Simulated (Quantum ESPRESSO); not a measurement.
# CmAs (Fm-3m) in Quantum ESPRESSO: convergence with k mesh

Aim: find how far k mesh must go before the results for CmAs settle, at PBE. This setting moves, with any that are tied to it; all else stays.

Program: Quantum ESPRESSO 7.5. These are calculated values, not measurements. Logs are shortened: lines on timing, memory, paths and dates and some standing lists are left out, and cuts for length are marked.

## 1. The structure

The structure is cubic, space group Fm-3m (No. 225). Conventional cell: a = 5.901 Å, b = 5.901 Å, c = 5.901 Å, α = 90.00°, β = 90.00°, γ = 90.00°. Cm (site symmetry m-3m) is surrounded by 6 As at 2.95 Å. Around As (site symmetry m-3m) lie 6 Cm at 2.95 Å.

## 2. With k mesh 1 × 1 × 1

Contents of pw.in:

```
&CONTROL
  calculation = 'scf'
  prefix = 'pwscf'
  outdir = './tmp'
  pseudo_dir = './pseudo'
  tprnfor = .true.
  tstress = .true.
  disk_io = 'nowf'
/
&SYSTEM
  ibrav = 0
  nat = 2
  ntyp = 2
  ecutwfc = 118
  nbnd = 33
  occupations = 'smearing'
  smearing = 'gaussian'
  degauss = 0.00734986
  nspin = 2
  starting_magnetization(1) = 0.25
  starting_magnetization(2) = 0
/
&ELECTRONS
  conv_thr = 4d-10
  electron_maxstep = 120
  mixing_beta = 0.3
/
ATOMIC_SPECIES
Cm   247.0703 Cm.upf
As    74.9216 As.upf
CELL_PARAMETERS angstrom
   0.0000000000    2.9505000000    2.9505000000
   2.9505000000    0.0000000000    2.9505000000
   2.9505000000    2.9505000000    0.0000000000
ATOMIC_POSITIONS crystal
Cm     0.5000000000    0.5000000000    0.5000000000
As     0.0000000000    0.0000000000    0.0000000000
K_POINTS automatic
1 1 1 0 0 0
```

Potentials or basis: unnamed-code NC SR PBE actinides with PseudoDojo.

The run is started by

```console
> OMP_NUM_THREADS=1 mpirun -n 2 pw.x -in pw.in > pw.out
```

It took 11 s on 2 MPI ranks of Arm Neoverse V1, shared host; peak memory 0.2 GiB.

Results:

```yaml
Free_energy: -11853.2786 eV
Pressure: 2.9 GPa
Net_moment: 7.00 μB per cell
Absolute_moment: 8.60 μB per cell
Site_moments: Cm +6.39; As -0.75 μB
Valence_electrons_inside_the_program's_atomic_spheres: Cm 25.30; As 13.80
```

## 3. With k mesh 2 × 2 × 2

Changes to pw.in since step 2:

```diff
@@ -38,2 +38,2 @@
 K_POINTS automatic
-1 1 1 0 0 0
+2 2 2 0 0 0
```

Potentials or basis: unnamed-code NC SR PBE actinides with PseudoDojo.

The run is started by

```console
> OMP_NUM_THREADS=1 mpirun -n 2 pw.x -in pw.in > pw.out
```

Run time: 22 s. Hardware: 2 MPI ranks of Arm Neoverse V1, shared host; peak memory 0.22 GiB.

Results:

| Property | Result |
| --- | --- |
| Free energy | -11863.4492 eV |
| Pressure | -3.0 GPa |
| Band gap on the k mesh | none (metal or under the smearing width) |
| Net moment | 6.25 μB per cell |
| Absolute moment | 6.98 μB per cell |
| Site moments | Cm +6.45; As -0.30 μB |
| Valence electrons inside the program's atomic spheres | Cm 25.07; As 13.96 |

## 4. With k mesh 3 × 3 × 3

Changes to pw.in since step 3:

```diff
@@ -38,2 +38,2 @@
 K_POINTS automatic
-2 2 2 0 0 0
+3 3 3 0 0 0
```

The run is started by

```console
> OMP_NUM_THREADS=1 mpirun -n 2 pw.x -nk 2 -in pw.in > pw.out
```

Run time: 25 s. Hardware: 2 MPI ranks of Arm Neoverse V1, shared host; peak memory 0.36 GiB.

Results:

- Free energy: -11864.1245 eV
- Pressure: 0.9 GPa
- Band gap on the k mesh: none (metal or under the smearing width)
- Net moment: 7.00 μB per cell
- Absolute moment: 7.24 μB per cell
- Site moments: Cm +6.69; As -0.11 μB
- Valence electrons inside the program's atomic spheres: Cm 25.06; As 14.01

## 5. With k mesh 4 × 4 × 4

Changes to pw.in since step 4:

```diff
@@ -38,2 +38,2 @@
 K_POINTS automatic
-3 3 3 0 0 0
+4 4 4 0 0 0
```

The run is started by

```console
> OMP_NUM_THREADS=1 mpirun -n 2 pw.x -nk 2 -in pw.in > pw.out
```

It took 50 s on 2 MPI ranks of Arm Neoverse V1, shared host; peak memory 0.38 GiB.

The run converged. Its results:

```
Free energy                                           : -11864.2154 eV
Pressure                                              : 0.8 GPa
Band gap on the k mesh                                : none (metal or under the smearing width)
Net moment                                            : 6.91 μB per cell
Absolute moment                                       : 7.12 μB per cell
Site moments                                          : Cm +6.69; As -0.10 μB
Valence electrons inside the program's atomic spheres : Cm 25.05; As 14.01
```

## 6. With k mesh 5 × 5 × 5

Changes to pw.in since step 5:

```diff
@@ -38,2 +38,2 @@
 K_POINTS automatic
-4 4 4 0 0 0
+5 5 5 0 0 0
```

Potentials or basis: unnamed-code NC SR PBE actinides with PseudoDojo.

The run is started by

```console
> OMP_NUM_THREADS=1 mpirun -n 2 pw.x -nk 2 -in pw.in > pw.out
```

Run time: 63 s. Hardware: 2 MPI ranks of Arm Neoverse V1, shared host; peak memory 0.4 GiB.

It converged, with:

| Item | Value |
| --- | --- |
| Free energy | -11864.2463 eV |
| Pressure | 1.1 GPa |
| Band gap on the k mesh | none (metal or under the smearing width) |
| Net moment | 6.94 μB per cell |
| Absolute moment | 7.11 μB per cell |
| Site moments | Cm +6.69; As -0.08 μB |
| Valence electrons inside the program's atomic spheres | Cm 25.05; As 14.01 |

## 7. With k mesh 6 × 6 × 6

Changes to pw.in since step 6:

```diff
@@ -38,2 +38,2 @@
 K_POINTS automatic
-5 5 5 0 0 0
+6 6 6 0 0 0
```

Potentials or basis: unnamed-code NC SR PBE actinides with PseudoDojo.

The run is started by

```console
> OMP_NUM_THREADS=1 mpirun -n 2 pw.x -nk 2 -in pw.in > pw.out
```

pw.out:

```text
[... set-up lines left out ...]
     Self-consistent Calculation

     iteration #  1     ecut=   118.00 Ry     beta= 0.30
     Davidson diagonalization with overlap
     ethr =  1.00E-02,  avg # of iterations =  4.1

     Threshold (ethr) on eigenvalues was too large:
     Diagonalizing with lowered threshold

     Davidson diagonalization with overlap
     ethr =  2.14E-04,  avg # of iterations =  2.4

     total energy              =    -871.99097291 Ry
     estimated scf accuracy    <       0.09177008 Ry

     total magnetization       =     7.00 Bohr mag/cell
     absolute magnetization    =     7.13 Bohr mag/cell

     iteration #  2     ecut=   118.00 Ry     beta= 0.30
     Davidson diagonalization with overlap
     ethr =  2.13E-04,  avg # of iterations =  1.4
[... 84 lines left out ...]
     total magnetization       =     6.97 Bohr mag/cell
     absolute magnetization    =     7.14 Bohr mag/cell

     iteration # 11     ecut=   118.00 Ry     beta= 0.30
     Davidson diagonalization with overlap
     ethr =  9.76E-13,  avg # of iterations =  2.0

     Magnetic moment per site  (integrated on atomic sphere of radius R)
     atom   1 (R=0.292)  charge= 25.0494  magn=  6.7050
     atom   2 (R=0.292)  charge= 14.0092  magn= -0.0822

     End of self-consistent calculation

 ------ SPIN UP ------------

          k = 0.0000 0.0000 0.0000 (  7583 PWs)   bands (ev):

  -101.4450-101.4450-101.4444-101.4444-101.4444 -36.9286 -19.6975 -19.6975
   -19.6799 -19.6799 -19.6799  -6.6472  -6.6472  -6.6472   3.7400  11.6722
    11.6722  11.6722  11.9931  12.2024  12.2024  12.2024  15.9993  15.9993
    15.9993  16.0189  16.0189  16.0189  17.0294  17.0294  17.4470  22.7231
    30.3041

          k = 0.1179 0.1179-0.1179 (  7546 PWs)   bands (ev):

  -101.4450-101.4450-101.4444-101.4444-101.4444 -36.9272 -19.6977 -19.6977
   -19.6798 -19.6797 -19.6797  -6.7335  -6.6527  -6.6527   4.1044  11.5066
    11.7178  11.7178  12.0151  12.1529  12.1529  12.2043  13.8269  14.4742
    14.4742  16.5821  16.6079  16.6079  18.9903  18.9903  19.5605  23.7793
    26.7010
[... 43 lines left out ...]
  -101.4450-101.4450-101.4444-101.4444-101.4444 -36.9230 -19.6985 -19.6977
   -19.6796 -19.6794 -19.6793  -6.9134  -6.7309  -6.6698   5.1907  10.6471
    11.9303  11.9631  12.0366  12.0870  12.0923  12.1519  12.2747  12.9011
    13.0542  17.8841  17.9675  18.8231  20.1497  20.7834  23.8554  24.4099
    24.5921

          k = 0.0000-0.2357 0.2357 (  7511 PWs)   bands (ev):

  -101.4450-101.4450-101.4444-101.4444-101.4444 -36.9253 -19.6983 -19.6976
   -19.6798 -19.6796 -19.6795  -6.8102  -6.7028  -6.6510   4.5778  11.1930
    11.7781  11.8026  12.0494  12.0826  12.1268  12.1823  12.8436  13.5142
    13.8758  16.8254  17.8389  17.8650  18.0775  21.4254  21.5482  24.3939
    24.8783

          k = 0.4714 0.0000-0.0000 (  7503 PWs)   bands (ev):

  -101.4450-101.4450-101.4444-101.4444-101.4444 -36.9231 -19.6976 -19.6971
   -19.6801 -19.6790 -19.6790  -6.8529  -6.7258  -6.7258   4.6921  11.5782
    11.7814  11.7814  12.0815  12.1020  12.1020  12.1132  12.2948  14.4173
    14.7644  14.7644  17.9623  18.5746  19.7364  19.7364  21.9042  25.3957
    25.6885
[... 11 lines left out ...]
  -101.4450-101.4450-101.4444-101.4444-101.4444 -36.9217 -19.6980 -19.6972
   -19.6797 -19.6792 -19.6790  -6.8596  -6.8337  -6.7038   5.1395  11.1878
    11.9129  12.0115  12.0554  12.1175  12.1251  12.1533  12.2245  12.7605
    13.3178  16.8712  18.7403  19.2241  19.3900  21.7699  22.1133  24.1950
    24.6861

          k =-0.7071 0.0000 0.0000 (  7488 PWs)   bands (ev):

  -101.4450-101.4450-101.4444-101.4444-101.4444 -36.9213 -19.6970 -19.6966
   -19.6802 -19.6787 -19.6787  -6.9084  -6.7522  -6.7522   4.6962  11.7815
    11.7815  12.0460  12.0807  12.1043  12.1043  12.1796  12.6277  14.0061
    14.8972  14.8972  17.8819  18.3302  19.9143  19.9143  20.8421  25.0418
    28.1617

          k =-0.2357-0.4714 0.7071 (  7507 PWs)   bands (ev):

  -101.4450-101.4450-101.4444-101.4444-101.4444 -36.9226 -19.6980 -19.6973
   -19.6798 -19.6793 -19.6790  -6.8761  -6.7619  -6.7012   5.0003  11.1544
    11.8591  11.9479  12.0479  12.0841  12.1256  12.1356  12.2348  13.3054
    13.3581  16.6625  18.5091  19.0243  19.5216  20.9153  22.3690  24.0640
    24.8293

          k =-0.1179-0.3536 0.5893 (  7514 PWs)   bands (ev):

  -101.4450-101.4450-101.4444-101.4444-101.4444 -36.9217 -19.6980 -19.6972
   -19.6795 -19.6794 -19.6789  -6.8856  -6.7910  -6.7206   5.1397  11.1908
    11.9579  11.9648  12.0742  12.1006  12.1359  12.1745  12.1967  12.8201
    13.1989  17.4890  17.7446  19.3082  20.1966  20.5464  23.0439  24.5330
    25.2554

          k =-0.7071 0.2357 0.0000 (  7474 PWs)   bands (ev):

  -101.4450-101.4450-101.4444-101.4444-101.4444 -36.9212 -19.6976 -19.6967
   -19.6799 -19.6791 -19.6787  -6.8695  -6.7915  -6.7597   4.9438  11.5970
    11.8612  12.0183  12.0768  12.0943  12.1373  12.1793  12.6728  13.1523
    13.1983  16.5635  18.2185  18.9140  19.9255  20.1324  22.1292  24.7120
    26.1359

 ------ SPIN DOWN ----------

          k = 0.0000 0.0000 0.0000 (  7583 PWs)   bands (ev):

   -97.3570 -97.3570 -97.3570 -97.3439 -97.3439 -33.0195 -19.7187 -19.7187
   -19.7013 -19.7013 -19.7013  -3.6776  -3.6776  -3.6776   3.8106  14.1256
    14.1256  14.1256  15.6948  16.1710  16.1710  16.1710  16.9266  16.9266
    16.9266  17.5694  17.5694  17.5694  17.9864  18.0263  18.0263  23.4844
    31.2703

          k = 0.1179 0.1179-0.1179 (  7546 PWs)   bands (ev):

   -97.3570 -97.3570 -97.3570 -97.3439 -97.3439 -33.0175 -19.7189 -19.7189
   -19.7012 -19.7011 -19.7011  -3.8167  -3.6847  -3.6847   4.2118  13.0288
    13.7678  13.7678  15.6188  16.0052  16.0052  16.1744  16.3117  16.4789
    16.4789  17.6905  17.6905  17.7235  19.9323  19.9323  20.0493  24.5840
    27.6128
[... 43 lines left out ...]
   -97.3570 -97.3570 -97.3570 -97.3439 -97.3439 -33.0116 -19.7194 -19.7188
   -19.7010 -19.7007 -19.7007  -4.0903  -3.7968  -3.7066   5.3273  11.0694
    12.9559  13.1824  15.6907  15.8054  15.8552  16.0381  16.0602  16.1262
    16.1833  18.9543  19.2072  20.0294  21.0688  21.6372  25.0535  25.3100
    25.3490

          k = 0.0000-0.2357 0.2357 (  7511 PWs)   bands (ev):

   -97.3570 -97.3570 -97.3570 -97.3439 -97.3439 -33.0149 -19.7193 -19.7187
   -19.7011 -19.7010 -19.7009  -3.9373  -3.7570  -3.6806   4.7122  11.9624
    13.2447  13.6695  15.5953  15.8931  15.9298  16.1073  16.2094  16.2120
    16.2521  17.9721  18.8236  18.8430  19.2394  22.0240  22.4341  25.2266
    25.8939

          k = 0.4714 0.0000-0.0000 (  7503 PWs)   bands (ev):

   -97.3570 -97.3570 -97.3570 -97.3439 -97.3439 -33.0118 -19.7185 -19.7183
   -19.7015 -19.7004 -19.7004  -3.9850  -3.7893  -3.7893   4.7508  12.0942
    13.9134  13.9134  15.0370  15.9464  15.9633  15.9633  15.9836  16.1643
    16.8217  16.8217  19.0761  19.3999  21.0654  21.0654  22.9724  26.2036
    26.2089
[... 11 lines left out ...]
   -97.3570 -97.3570 -97.3570 -97.3439 -97.3439 -33.0098 -19.7190 -19.7182
   -19.7010 -19.7006 -19.7004  -4.0032  -3.9444  -3.7558   5.2115  11.7003
    13.0971  13.2035  15.6574  15.8317  15.8699  16.0068  16.0133  16.1038
    16.2460  18.0228  20.0822  20.2868  20.4263  22.8988  23.0078  25.1052
    25.6496

          k =-0.7071 0.0000 0.0000 (  7488 PWs)   bands (ev):

   -97.3570 -97.3570 -97.3570 -97.3439 -97.3439 -33.0093 -19.7182 -19.7176
   -19.7016 -19.7001 -19.7001  -4.0510  -3.8265  -3.8265   4.6846  13.0456
    13.9435  13.9435  14.7681  15.8965  15.9308  15.9939  15.9939  16.0940
    16.8990  16.8990  18.7020  19.4669  21.4498  21.4498  22.0819  25.5074
    28.8442

          k =-0.2357-0.4714 0.7071 (  7507 PWs)   bands (ev):

   -97.3570 -97.3570 -97.3570 -97.3439 -97.3439 -33.0111 -19.7190 -19.7184
   -19.7012 -19.7006 -19.7004  -4.0268  -3.8413  -3.7539   5.0903  11.6673
    13.1631  13.4006  15.5542  15.8395  15.9229  15.9860  16.0370  16.1262
    16.3057  17.8411  19.5519  20.2802  20.7663  21.7977  23.2496  25.0041
    25.6712

          k =-0.1179-0.3536 0.5893 (  7514 PWs)   bands (ev):

   -97.3570 -97.3570 -97.3570 -97.3439 -97.3439 -33.0098 -19.7190 -19.7182
   -19.7009 -19.7008 -19.7003  -4.0368  -3.8829  -3.7839   5.2121  11.7139
    13.0931  13.1683  15.7184  15.7476  15.9140  15.9709  16.0429  16.1038
    16.2354  18.5962  18.8338  20.5167  21.3703  21.6941  23.9514  25.5233
    25.8194

          k =-0.7071 0.2357 0.0000 (  7474 PWs)   bands (ev):

   -97.3570 -97.3570 -97.3570 -97.3439 -97.3439 -33.0092 -19.7187 -19.7177
   -19.7012 -19.7005 -19.7001  -3.9956  -3.8833  -3.8488   4.9725  12.6790
    13.0638  13.3516  15.4925  15.8310  15.9347  15.9741  16.0238  16.0929
    16.3385  17.7401  19.1845  20.0731  21.3421  21.4693  23.0539  25.4876
    27.0861

     the Fermi energy is    14.9255 ev

!    total energy              =    -872.00698894 Ry
     estimated scf accuracy    <          5.9E-11 Ry
     smearing contrib. (-TS)   =      -0.00019291 Ry
     internal energy E=F+TS    =    -872.00679603 Ry

     The total energy is F=E-TS. E is the sum of the following terms:
     one-electron contribution =    -489.08430545 Ry
     hartree contribution      =     252.54483227 Ry
     xc contribution           =    -138.52845067 Ry
     ewald contribution        =    -496.93887218 Ry

     total magnetization       =     6.97 Bohr mag/cell
     absolute magnetization    =     7.14 Bohr mag/cell

     convergence has been achieved in  11 iterations

     Forces acting on atoms (cartesian axes, Ry/au):

     atom    1 type  1   force =     0.00000000    0.00000000    0.00000000
     atom    2 type  2   force =     0.00000000   -0.00000000   -0.00000000

     Total force =     0.000000     Total SCF correction =     0.000000

     Computing stress (Cartesian axis) and pressure

          total   stress  (Ry/bohr**3)                   (kbar)     P=       11.41
   0.00007758  -0.00000000  -0.00000000           11.41       -0.00       -0.00
  -0.00000000   0.00007758  -0.00000000           -0.00       11.41       -0.00
  -0.00000000  -0.00000000   0.00007758           -0.00       -0.00       11.41

=------------------------------------------------------------------------------=
   JOB DONE.
=------------------------------------------------------------------------------=
```

It took 89 s on 2 MPI ranks of Arm Neoverse V1, shared host; peak memory 0.44 GiB.

Results:

- Free energy: -11864.2595 eV
- Pressure: 1.1 GPa
- Band gap on the k mesh: none (metal or under the smearing width)
- Net moment: 6.97 μB per cell
- Absolute moment: 7.14 μB per cell
- Site moments: Cm +6.70; As -0.08 μB
- Valence electrons inside the program's atomic spheres: Cm 25.05; As 14.01

## 8. The series at a glance

| k mesh | energy less the tightest run, at zero smearing (meV/atom) | pressure (GPa) | absolute moment (μB) | SCF cycles | CPU time (s) |
| --- | --- | --- | --- | --- | --- |
| 1 × 1 × 1 | 5516.00 | 2.87 | 8.60 | 17 | 22 |
| 2 × 2 × 2 | 409.77 | -3.04 | 6.98 | 13 | 45 |
| 3 × 3 × 3 | 69.32 | 0.93 | 7.24 | 11 | 49 |
| 4 × 4 × 4 | 23.29 | 0.80 | 7.12 | 12 | 100 |
| 5 × 5 × 5 | 7.41 | 1.12 | 7.11 | 12 | 130 |
| 6 × 6 × 6 | 0.00 | 1.14 | 7.14 | 11 | 180 |

Against the tightest run, the pressure stays within 0.1 GPa from 5 × 5 × 5 on. Not settled before the last step: the energy (to 1 meV/atom), the absolute moment (to 0.02 μB). Meshes of other sizes hit other points, so gaps and Fermi surfaces needn't settle smoothly. The tightest run that finished is the yardstick and may itself not be fully converged.

Caveats: the magnetic or orbital state may not be the lowest; spin-orbit coupling is left out, which moves the levels of the heavy elements.
